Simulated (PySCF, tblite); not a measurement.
**C4H15Ge2N: geometry, infrared bands and NMR shifts**

Aim: predict the infrared bands and NMR shifts of C4H15Ge2N (`C[CH2][GeH2][CH2][CH2][GeH2][NH2]`).

Computed with tblite 0.8.0 and PySCF 2.14.0, with density-fitted response routines of our own, on a single molecule in the gas phase. Atoms count from 0, in the outputs and in this text.

### 1 The molecule as given

22 atoms, charge 0, multiplicity 1; geometry from: force field or distance geometry start.

Bonds of the start (Å): C0–C1 1.53, C1–Ge2 1.96, Ge2–C3 1.93, C3–C4 1.51, C4–Ge5 1.94, Ge5–N6 1.87, C0–H7 1.10, C0–H8 1.11, C0–H9 1.10, C1–H10 1.10, C1–H11 1.10, Ge2–H12 1.56, Ge2–H13 1.55, C3–H14 1.11, C3–H15 1.12, C4–H16 1.11, C4–H17 1.11, Ge5–H18 1.55, Ge5–H19 1.55, N6–H20 1.04, N6–H21 1.05.

### 2 Relaxing the molecule with GFN2-xTB

What the job is given:

```
{"job": {"kind": "relax", "xc": "GFN2-xTB", "basis": "xTB"}, "charge": 0, "multiplicity": 1}
C     -2.741800    -0.936400    -1.063200
C     -2.334500     0.495400    -1.402500
Ge    -1.358500     1.286100     0.107900
C      0.202000     0.233800     0.550100
C      1.139500     0.120400    -0.630700
Ge     2.702400    -0.946300    -0.187400
N      3.677200    -0.102800     1.165200
H     -3.315300    -1.354400    -1.909700
H     -3.391000    -0.946300    -0.157500
H     -1.860200    -1.567900    -0.878700
H     -3.232300     1.102700    -1.610400
H     -1.677400     0.486500    -2.286700
H     -2.311700     1.361400     1.345400
H     -0.916100     2.721100    -0.285500
H     -0.131800    -0.777300     0.874700
H      0.720600     0.717400     1.420300
H      0.620600    -0.362200    -1.485200
H      1.474500     1.128800    -0.948700
H      2.255700    -2.345900     0.299600
H      3.607900    -1.088800    -1.435200
H      3.789900     0.897600     0.885400
H      3.069900    -0.103500     2.021000
```

The run is started by

```
> OMP_NUM_THREADS=1 python probes_run.py task.json out
```

This one command runs all jobs of the session in turn.

Output:

```text
step      E/eV     max force
  0    -624.39489    1.239
  1    -624.52591    0.620
  2    -624.57706    0.570
  3    -624.59851    0.328
  4    -624.61315    0.330
  5    -624.62243    0.227
  6    -624.63371    0.351
  7    -624.64444    0.319
  8    -624.65468    0.303
  9    -624.66151    0.245
 10    -624.66565    0.147
 11    -624.66824    0.129
 12    -624.67062    0.108
 13    -624.67299    0.115
 14    -624.67511    0.105
 15    -624.67679    0.106
 16    -624.67822    0.117
 17    -624.67989    0.125
 18    -624.68223    0.125
 19    -624.68504    0.109
 20    -624.68761    0.104
 21    -624.68963    0.088
 22    -624.69141    0.105
 23    -624.69321    0.097
 24    -624.69492    0.112
 25    -624.69622    0.081
 26    -624.69719    0.078
 27    -624.69818    0.090
 28    -624.69926    0.080
 29    -624.70015    0.061
 30    -624.70071    0.046
 31    -624.70109    0.039
 32    -624.70144    0.041
 33    -624.70180    0.041
 34    -624.70211    0.033
 35    -624.70235    0.035
 36    -624.70260    0.045
 37    -624.70287    0.051
 38    -624.70315    0.049
 39    -624.70340    0.034
 40    -624.70366    0.043
 41    -624.70396    0.058
 42    -624.70428    0.050
 43    -624.70453    0.034
 44    -624.70468    0.020
 45    -624.70480    0.027
 46    -624.70492    0.030
 47    -624.70504    0.020
 48    -624.70514    0.018
 49    -624.70521    0.017
 50    -624.70526    0.021
 51    -624.70532    0.019
 52    -624.70537    0.014
 53    -624.70541    0.014
 54    -624.70544    0.013
 55    -624.70547    0.014
 56    -624.70550    0.014
 57    -624.70553    0.015
 58    -624.70556    0.009
```

Relaxation path: (not every step is listed)

```
step  energy from step 0 (eV)  largest force (eV/Å)
   0                   0.0000                1.2388
   1                  -0.1310                0.6195
   2                  -0.1822                0.5699
   3                  -0.2036                0.3283
   4                  -0.2183                0.3296
   5                  -0.2275                0.2270
   6                  -0.2388                0.3505
   7                  -0.2495                0.3195
   8                  -0.2598                0.3029
  12                  -0.2757                0.1081
  16                  -0.2833                0.1174
  20                  -0.2927                0.1037
  24                  -0.3000                0.1119
  28                  -0.3044                0.0804
  32                  -0.3066                0.0412
  36                  -0.3077                0.0447
  40                  -0.3088                0.0428
  44                  -0.3098                0.0200
  48                  -0.3102                0.0177
  52                  -0.3105                0.0136
  53                  -0.3105                0.0140
  54                  -0.3105                0.0131
  55                  -0.3106                0.0141
  56                  -0.3106                0.0137
  57                  -0.3106                0.0146
  58                  -0.3107                0.0086
```

Close pairs (by a distance rule), those that changed most:

```
   bond  before (Å)  after (Å)  change (Å)
 Ge5–N6       1.868      1.814      -0.055
Ge2–H12       1.564      1.512      -0.052
 C4–Ge5       1.943      1.995      +0.051
 Ge2–C3       1.933      1.984      +0.051
Ge5–H18       1.548      1.504      -0.043
Ge5–H19       1.548      1.505      -0.043
Ge2–H13       1.552      1.511      -0.041
 N6–H21       1.049      1.010      -0.039
```

The next job starts from the end point, and lists it.

### 3 Vibrational analysis with GFN2-xTB

What the job is given:

```
{"job": {"kind": "ir", "xc": "GFN2-xTB", "basis": "xTB"}, "charge": 0, "multiplicity": 1}
C     -2.827187    -0.954023    -1.123664
C     -2.437095     0.489697    -1.409925
Ge    -1.440359     1.316946     0.092675
C      0.185771     0.282467     0.565608
C      1.109599     0.118524    -0.633553
Ge     2.756491    -0.904462    -0.164318
N      3.760745    -0.196753     1.170278
H     -3.380253    -1.381850    -1.958592
H     -3.453548    -1.011125    -0.234697
H     -1.942407    -1.565830    -0.953808
H     -3.332379     1.080562    -1.609379
H     -1.824371     0.535624    -2.312389
H     -2.340740     1.462821     1.298360
H     -1.037651     2.723097    -0.286429
H     -0.106912    -0.697998     0.947915
H      0.710952     0.790230     1.378024
H      0.587617    -0.397190    -1.439990
H      1.395309     1.099744    -1.020718
H      2.408423    -2.282467     0.328609
H      3.698639    -1.020690    -1.332458
H      4.157538     0.716434     0.997121
H      3.341409    -0.184372     2.089497
```

Output:

```text
mode    cm-1     km/mol
  1      27.6      0.45
  2      35.4      0.88
  3      67.1      2.04
  4      86.4      0.30
  5     112.1      5.30
  6     123.0      1.84
  7     169.1      0.40
  8     180.5     30.49
  9     205.9     10.45
 10     213.1      1.73
 11     256.4      4.93
 12     390.6      4.03
 13     417.3     96.60
 14     536.2     47.45
 15     543.1    210.93
 16     564.3     66.69
 17     586.6     14.28
 18     610.2      3.27
 19     629.6    103.23
 20     634.5    185.74
 21     673.1     33.80
 22     698.4     85.19
 23     725.3    505.90
 24     744.2     42.62
 25     807.3     98.25
 26     817.1    171.46
 27     820.4     48.92
 28     839.2    172.80
 29     966.4     21.12
 30    1007.1      4.60
 31    1037.4     62.01
 32    1047.8      0.29
 33    1069.1      8.01
 34    1155.8     39.05
 35    1231.9      5.93
 36    1250.7      0.56
 37    1258.0      1.79
 38    1265.7      0.13
 39    1415.6      0.92
 40    1461.2      2.17
 41    1463.0      0.02
 42    1468.7      0.86
 43    1502.3      1.57
 44    1502.4     25.69
 45    1506.9      2.62
 46    1896.5    377.03
 47    1934.9    348.18
 48    1967.4    469.06
 49    2000.0    647.35
 50    2931.5     17.71
 51    2938.2     83.84
 52    2949.4     26.06
 53    2951.1     44.66
 54    2968.4     32.93
 55    2970.2     31.98
 56    3008.0     61.09
 57    3009.8     48.04
 58    3018.8     26.96
 59    3420.9      3.01
 60    3445.1      3.26
```

Which atoms move in the most intense modes:

```
cm⁻¹  km/mol                        atoms
 543   210.9  N6 37 %, H20 24 %, H21 19 %
 634   185.7  N6 24 %, H19 13 %, Ge5 11 %
 725   505.9           H19 25 %, H18 23 %
 839   172.8           H13 47 %, H12 45 %
1896   377.0           H12 56 %, H13 43 %
1935   348.2           H19 57 %, H18 41 %
1967   469.1           H13 55 %, H12 42 %
2000   647.4           H18 57 %, H19 41 %
```

### 4 NMR shieldings: PBE0/pcSseg-1

Same as in step 3 but for these lines:

```diff
@@ -1,2 +1,2 @@
-{"job": {"kind": "ir", "xc": "GFN2-xTB", "basis": "xTB"}, "charge": 0, "multiplicity": 1}
+{"job": {"kind": "nmr", "xc": "PBE0", "basis": "pcSseg-1"}, "charge": 0, "multiplicity": 1}
 C     -2.827187    -0.954023    -1.123664
```

Method: GIAO PBE0/pcSseg-1 NMR shielding, non-relativistic, gas phase.

Output:

```text
coarse grid: 77752 points
cycle   1  E = -4368.8116979260  dE = -1.023e+00  |g| = 1.295e+00  |ddm| = 4.181e+00
cycle   2  E = -4368.7208524850  dE =  9.085e-02  |g| = 1.388e+00  |ddm| = 1.413e+00
cycle   3  E = -4368.9566641178  dE = -2.358e-01  |g| = 1.542e-01  |ddm| = 9.330e-01
cycle   4  E = -4368.9610621184  dE = -4.398e-03  |g| = 6.115e-02  |ddm| = 1.507e-01
cycle   5  E = -4368.9617128873  dE = -6.508e-04  |g| = 9.273e-03  |ddm| = 4.837e-02
cycle   6  E = -4368.9617307610  dE = -1.787e-05  |g| = 3.218e-03  |ddm| = 1.143e-02
cycle   7  E = -4368.9617331980  dE = -2.437e-06  |g| = 6.208e-04  |ddm| = 3.458e-03
final grid: 162480 points
cycle   8  E = -4368.9617567976  dE = -7.748e-08  |g| = 7.543e-04  |ddm| = 2.677e-03
cycle   9  E = -4368.9617566739  dE =  1.237e-07  |g| = 1.063e-03  |ddm| = 1.708e-03
cycle  10  E = -4368.9617569280  dE = -2.541e-07  |g| = 8.459e-05  |ddm| = 9.974e-04
cycle  11  E = -4368.9617569295  dE = -1.524e-09  |g| = 2.244e-05  |ddm| = 9.337e-05
cycle  12  E = -4368.9617569295  dE = -6.548e-11  |g| = 2.852e-06  |ddm| = 1.577e-05
converged SCF energy = -4368.9617569295

GIAO shielding tensors (ppm)
atom      isotropic    diamagn.    paramagn.     s11        s22        s33       span
  0 C      174.994     247.836     -72.841    166.968    170.403    187.611     20.644
  1 C      181.235     251.421     -70.186    172.528    178.471    192.705     20.176
  2 Ge    1460.773    2756.228   -1295.456   1357.010   1454.454   1570.853    213.843
  3 C      180.073     253.196     -73.123    171.932    173.858    194.430     22.498
  4 C      170.141     253.374     -83.233    162.992    165.641    181.790     18.798
  5 Ge    1390.728    2754.749   -1364.022   1229.869   1423.298   1519.017    289.148
  6 N      273.235     321.022     -47.786    240.654    266.459    312.593     71.940
  7 H       30.252      27.721       2.531     25.019     27.019     38.719     13.700
  8 H       30.677      30.109       0.568     25.987     28.767     37.279     11.292
  9 H       30.697      32.711      -2.014     24.645     31.686     35.761     11.116
 10 H       30.785      29.637       1.148     24.938     28.614     38.802     13.864
 11 H       30.581      32.457      -1.876     26.216     28.889     36.639     10.423
 12 H       27.703      30.739      -3.036     20.988     22.460     39.661     18.674
 13 H       27.873      30.961      -3.089     21.253     22.989     39.376     18.123
 14 H       30.766      34.718      -3.952     25.073     31.273     35.952     10.878
 15 H       30.658      34.676      -4.018     23.514     31.554     36.905     13.391
 16 H       30.919      34.205      -3.286     23.980     32.407     36.372     12.392
 17 H       30.922      33.490      -2.568     24.992     31.829     35.945     10.953
 18 H       27.399      29.157      -1.758     20.523     23.290     38.385     17.862
 19 H       27.043      28.279      -1.236     19.681     22.360     39.087     19.407
 20 H       32.362      31.336       1.027     24.283     27.268     45.536     21.253
 21 H       31.554      33.003      -1.449     23.194     27.955     43.513     20.319
```

It took 71 s on 1 thread of Arm Neoverse V1, shared host; peak memory 1.1 GiB.

The references, computed at this level on geometries of the same kind, shield at (ppm): ¹H TMS 31.72, ¹³C TMS 186.9, ¹⁵N NH3 267.7, ⁷³Ge GeMe4 1331. Their shielding less the atom's gives the shift. The references are single molecules in the gas phase, so shifts against H2O, NH3, PH3, H3PO4 or CFCl3 are not on the usual liquid scales and can be off by tens of ppm. Atoms listed in one row are averaged.

```
     atoms                             environment  σ (ppm)  δ (ppm)
        C4                    sp3 CH2 bonded to Ge    170.1     16.8
        C0                           methyl carbon    175.0     11.9
        C3                    sp3 CH2 bonded to Ge    180.1      6.9
        C1                    sp3 CH2 bonded to Ge    181.2      5.7
  H18, H19  hydrogen on a germanium bonded to C, N    27.22     4.50
  H12, H13   hydrogen on a germanium bonded to 2 C    27.79     3.93
H7, H8, H9             hydrogen on a methyl carbon    30.54     1.17
  H10, H11     hydrogen on an sp3 CH2 bonded to Ge    30.68     1.03
  H14, H15     hydrogen on an sp3 CH2 bonded to Ge    30.71     1.01
  H16, H17     hydrogen on an sp3 CH2 bonded to Ge    30.92     0.80
  H20, H21     hydrogen on a nitrogen bonded to Ge    31.96    -0.24
       Ge5           germanium bonded to C, N, 2 H     1391      -60
       Ge2            germanium bonded to 2 C, 2 H     1461     -130
        N6              nitrogen bonded to Ge, 2 H    273.2     -5.5
```

The run also stored atomic charges by several schemes (e):

```
atoms  Mulliken    IAO  Hirshfeld  ESP fit
   C0     -0.28  -0.41      -0.12    -0.21
   C1     -0.52  -0.49      -0.14     0.06
  Ge2      0.43   0.62       0.33     0.11
   C3     -0.51  -0.49      -0.15     0.07
   C4     -0.52  -0.51      -0.16    -0.40
  Ge5      0.60   0.76       0.38     0.58
   N6     -0.67  -0.80      -0.33    -0.97
```

Mayer bond orders: C0–C1 1.03, C1–Ge2 0.95, Ge2–C3 0.92, C3–C4 1.00, C4–Ge5 0.87, Ge5–N6 0.97.

### 5 Results

| quantity | value |
| --- | --- |
| strongest single infrared mode (GFN2-xTB) | 2000 cm⁻¹, 647 km/mol |
| zero-point energy (GFN2-xTB) | 108.0 kcal/mol |
| ¹³C shifts against TMS (PBE0/pcSseg-1) | 16.8, 11.9, 6.9, 5.7 ppm |
| ¹H shifts against TMS (PBE0/pcSseg-1, means over atoms taken as alike) | 4.50, 3.93, 1.17, 1.03, 1.01, 0.80, -0.24 ppm |
| ⁷³Ge shifts against GeMe4 (PBE0/pcSseg-1) | -60, -130 ppm |
| ¹⁵N shifts against NH3 (PBE0/pcSseg-1) | -5.5 ppm |

**Reading.** Over 58 steps the energy fell by 0.311 eV; of the close pairs, Ge5–N6 changed most, 1.868 to 1.814 Å. No mode is imaginary among the 60: a minimum at this level. The strongest single mode, at 2000 cm⁻¹, moves mainly H18 and H19. GFN2-xTB is a fitted tight-binding method: band positions and strengths are rough. Its intensities can rank the bands wrongly. At PBE0/pcSseg-1: The widest tensor belongs to Ge5: span 289 ppm, with a paramagnetic part of -1364 ppm. Spin-orbit coupling is left out, which matters for shieldings and couplings at and beside the heavy atoms.
